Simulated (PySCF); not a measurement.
# One shape, several levels: CH2BrI (bromoiodomethane)

Aim: a comparison of 6 runs (B2PLYP/def2-SVP, B3LYP/def2-SVP, M06-2X/def2-SVP, M06-L/def2-SVP, r2SCAN/def2-SVP, wB97X/def2-SVP) of CH2BrI (bromoiodomethane). The job is set up through a Python script.

The calculation is run with PySCF 2.14.0.

1 further run of the same task is left out (it didn't finish).

**1. Starting point**

The species is CH2BrI (5 atoms), meant as a singlet with charge 0. SMILES: `BrCI`. At this shape a bond of the SMILES string is far longer than usual.

Bond lengths: Br1–C2 1.920 Å, C2–I3 2.126 Å, C2–H5 1.084 Å. Angles: Br1–C2–I3 114.5°, Br1–C2–H5 108.0°, I3–C2–H5 107.3°.

**2. The energy at B2PLYP/def2-SVP (core potential) (run 1)**

The input, job.py:

```python
from pyscf import gto, dft, mp

system = gto.Mole()
system.atom = '''
Br      -2.083956      -1.359101       0.441339
C       -0.248756      -1.186301      -0.095161
I        1.148044      -2.047301       1.256639
H        0.257900       1.138200      -0.252900
H       -0.128856      -1.690701      -1.046961
'''
system.charge = 0
system.max_memory = 1860
system.basis = 'def2-svp'
system.verbose = 3
system.ecp = {'I': 'def2-svp'}
system.build()

calc0 = dft.RKS(system)
calc0.xc = '0.53*HF + 0.47*B88, 0.73*LYP'
calc0.conv_tol = 1e-10
calc0.grids.level = 5
calc0.kernel()
if not calc0.converged:
    calc0 = calc0.newton().run(calc0.mo_coeff, calc0.mo_occ)

pt = mp.MP2(calc0, frozen=14).run()
e_final = calc0.e_tot + 0.27 * pt.e_corr
print('PT2 part  %.8f' % (0.27 * pt.e_corr))
print('Final energy', e_final)
```

Run with:

```
$ OMP_NUM_THREADS=1 python job.py
```

What it wrote:

```text
converged SCF energy = -2909.73287263071
E(RMP2) = -2910.39774638063  E_corr = -0.664873749921607
E(SCS-RMP2) = -2910.37172987679  E_corr = -0.638857246081247
PT2 part  -0.17951591
Final energy -2909.912388543189
```

Wall time 12 s (1 thread of Intel Xeon Platinum 8559C (Emerald Rapids), shared host); peak memory 0.43 GiB.

**3. A single-point energy at B3LYP/def2-SVP (core potential) (run 2)**

The input, run.py:

```python
from pyscf import gto, dft

mol = gto.Mole()
mol.atom = '''
Br  -2.083956  -1.359101   0.441339
C   -0.248756  -1.186301  -0.095161
I    1.148044  -2.047301   1.256639
H    0.257900   1.138200  -0.252900
H   -0.128856  -1.690701  -1.046961
'''
mol.charge = 0
mol.basis = 'def2-svp'
mol.verbose = 3
mol.max_memory = 1860
mol.ecp = {'I': 'def2-svp'}
mol.build()

mf = dft.RKS(mol)
mf.xc = 'b3lyp'
mf.conv_tol = 1e-10
mf.grids.level = 5
mf.kernel()
if not mf.converged:
    mf = mf.newton().run(mf.mo_coeff, mf.mo_occ)

e_final = mf.e_tot
print('E = %.10f Eh' % e_final)
```

Run with:

```
$ OMP_NUM_THREADS=1 python run.py
```

What it wrote:

```text
converged SCF energy = -2910.76607028485
E = -2910.7660702848 Eh
```

Wall time 13 s (1 thread of Intel Xeon Platinum 8559C (Emerald Rapids), shared host); peak memory 0.43 GiB.

**4. A single-point energy at M06-2X/def2-SVP (core potential) (run 3)**

The input, input.xyz:

```xyz
5
CH2BrI
Br    -2.083956    -1.359101     0.441339
C     -0.248756    -1.186301    -0.095161
I      1.148044    -2.047301     1.256639
H      0.257900     1.138200    -0.252900
H     -0.128856    -1.690701    -1.046961
```

The input, job.py:

```python
from pyscf import gto, dft

mol = gto.M(
    atom='input.xyz',
    ecp={'I': 'def2-svp'},
    basis='def2-svp',
    spin=0,
    max_memory=1860,
    verbose=3,
    charge=0,
)

ks = dft.RKS(mol)
ks.xc = 'm06-2x'
ks.grids.level = 5
ks.conv_tol = 1e-10
ks.kernel()
if not ks.converged:
    ks = ks.newton().run(ks.mo_coeff, ks.mo_occ)

energy = ks.e_tot
print('Final energy', energy)
```

Run with:

```
$ OMP_NUM_THREADS=1 python job.py
```

What it wrote:

```text
converged SCF energy = -2910.57158356871
Final energy -2910.5715835687133
```

It took 20 s on 1 thread of Intel Xeon Platinum 8559C (Emerald Rapids), shared host; peak memory 0.43 GiB.

Runs 4 to 5 aren't shown in full; the table further down has their settings and results.

**5. A single-point energy at wB97X/def2-SVP (core potential) (run 6)**

The input, calc.py:

```python
from pyscf import gto, dft

mol = gto.M(
    atom='''
Br    -2.083956    -1.359101     0.441339
C     -0.248756    -1.186301    -0.095161
I      1.148044    -2.047301     1.256639
H      0.257900     1.138200    -0.252900
H     -0.128856    -1.690701    -1.046961
''',
    ecp={'I': 'def2-svp'},
    basis='def2-svp',
    verbose=4,
    max_memory=1860,
)

mf = dft.RKS(mol)
mf.xc = 'wb97x'
mf.grids.level = 5
mf.conv_tol = 1e-10
mf.kernel()
if not mf.converged:
    mf = mf.newton().run(mf.mo_coeff, mf.mo_occ)

etot = mf.e_tot
print('Final energy', etot)
```

Run with:

```
$ OMP_NUM_THREADS=1 python calc.py
```

What it wrote:

```text
PySCF version 2.14.0

[INPUT] num. atoms = 5
[INPUT] num. electrons = 68
[INPUT] charge = 0
[INPUT] spin (= nelec alpha-beta = 2S) = 0
[INPUT] symmetry False subgroup None
[INPUT] Mole.unit = angstrom
[INPUT] Symbol           X                Y                Z      unit          X                Y                Z       unit  Magmom
[INPUT]  1 Br    -2.083956000000  -1.359101000000   0.441339000000 AA   -3.938106095644  -2.568328665622   0.834009838089 Bohr   0.0
[INPUT]  2 C     -0.248756000000  -1.186301000000  -0.095161000000 AA   -0.470080711842  -2.241783991298  -0.179828227740 Bohr   0.0
[INPUT]  3 I      1.148044000000  -2.047301000000   1.256639000000 AA    2.169488738950  -3.868838184548   2.374703547447 Bohr   0.0
[INPUT]  4 H      0.257900000000   1.138200000000  -0.252900000000 AA    0.487360367525   2.150886274980  -0.477911736903 Bohr   0.0
[INPUT]  5 H     -0.128856000000  -1.690701000000  -1.046961000000 AA   -0.243502549507  -3.194961848528  -1.978469553101 Bohr   0.0

[... 69 lines left out ...]
converged SCF energy = -2910.68791355332
Final energy -2910.6879135533227
```

Run time: 20 s. Hardware: 1 thread of Intel Xeon Platinum 8559C (Emerald Rapids), shared host; peak memory 0.43 GiB.

**6. Overview of the runs**

```
run                             level  frozen core orbitals   energy (Eh)  dipole moment (D)  HOMO energy (eV)  LUMO energy (eV)  wall time
  1  B2PLYP/def2-SVP (core potential)                    14  -2909.912389               1.15             -7.68             -2.67       12 s
  2   B3LYP/def2-SVP (core potential)                     –  -2910.766070               1.23             -6.75             -3.89       13 s
  3  M06-2X/def2-SVP (core potential)                     –  -2910.571584               0.95             -7.89             -3.04       20 s
  4   M06-L/def2-SVP (core potential)                     –  -2910.715027               1.38             -6.15             -4.37       21 s
  5  r2SCAN/def2-SVP (core potential)                     –  -2910.728814               1.20             -6.27             -4.45       23 s
  6   wB97X/def2-SVP (core potential)                     –  -2910.687914               1.02             -9.02             -1.86       20 s
```

**7. Outcome**

| quantity | value |
| --- | --- |
| run 6: total energy | -2910.68791 Eh |
| run 6: dipole moment | 1.02 D |
| run 6: HOMO energy | -9.02 eV |
| run 6: LUMO energy | -1.86 eV |
| run 6: HOMO–LUMO gap | 7.17 eV |

**Reading.** The dipole moment (its size) runs from 0.95 D (M06-2X/def2-SVP) to 1.38 D (M06-L/def2-SVP). The HOMO–LUMO gap runs from 1.78 eV (M06-L/def2-SVP) to 7.17 eV (wB97X/def2-SVP). Totals of different functionals can't be ranked against each other. In runs 1, 2, 3, 4, 5, 6 a closed-shell determinant meets a far-stretched bond, which it describes badly. All runs together took 1.8 min, the longest 23 s.
